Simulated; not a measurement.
# SrHg2: the cost of one run

Computed with an electronic-structure code (DFT PBE, scalar-relativistic, plane waves, PAW, unless a step's input says otherwise).

## (1) Starting point

It takes space group I4_1/amd (No. 141, tetragonal). The conventional cell has a = 4.543 Å, b = 4.543 Å, c = 15.795 Å, α = 90.00°, β = 90.00°, γ = 90.00°. Sr (site symmetry -4m2) is surrounded by 12 Hg at 3.47 Å. Hg (site symmetry 2mm) has 3 Hg at 2.62 to 2.64 Å as nearest neighbours.

Structure file:

```cif
data_structure
_symmetry_space_group_name_H-M 'I4_1/amd:1'
_symmetry_Int_Tables_number 141
_cell_length_a 4.5427
_cell_length_b 4.5427
_cell_length_c 15.7949
_cell_angle_alpha 90.000
_cell_angle_beta 90.000
_cell_angle_gamma 90.000
_cell_volume 325.94
loop_
_atom_site_label
_atom_site_type_symbol
_atom_site_symmetry_multiplicity
_atom_site_Wyckoff_symbol
_atom_site_fract_x
_atom_site_fract_y
_atom_site_fract_z
_atom_site_occupancy
Sr1 Sr 4 a 0.00000 0.00000 0.00000 1
Hg1 Hg 8 e 0.00000 0.00000 0.41650 1
```

(A quick probe on a coarse mesh, which set the mesh and smearing, is not shown.)

## (3) A loose first relaxation

input.yaml reads:

```yaml
crystal:
  lattice:
    - [-2.271349791, 2.271349791, 7.8974270726]
    - [2.271349791, -2.271349791, 7.8974270726]
    - [2.271349791, 2.271349791, -7.8974270726]
  atoms:
    - { symbol: Sr, position: [0.0, 0.0, 0.0] }
    - { symbol: Sr, position: [0.75, 0.25, 0.5] }
    - { symbol: Hg, position: [0.4165, 0.4165, 0.0] }
    - { symbol: Hg, position: [0.1665, 0.6665, 0.5] }
    - { symbol: Hg, position: [0.3335, 0.8335, 0.5] }
    - { symbol: Hg, position: [0.5835, 0.5835, 0.0] }
basis:
  ecutwfc: 420
kpoints:
  mp_grid: { grid: [6, 6, 6] }
hamiltonian:
  xc: pbe
scf:
  occupations: { method: gaussian, width: 0.1 }
  lower_state_search: "off"
output:
  forces: true
  stress: true
  eigenvalues: true
relax:
  adjacent_minimum: "off"
  f_tol: 0.04
  max_steps: 70
  cell: { stress_tol: 0.4 }
```

Launch:

```sh
> dft run input.yaml --threads 1 --pin off --max-ram 2560MiB --backend cpu --events-out ev --progress --plain --runs-dir out
```

**Question.** How long does this run take on 1 thread of Arm Neoverse V2, shared host, and how much memory does it need?

About 2.3 min, with a peak of 0.56 GiB.
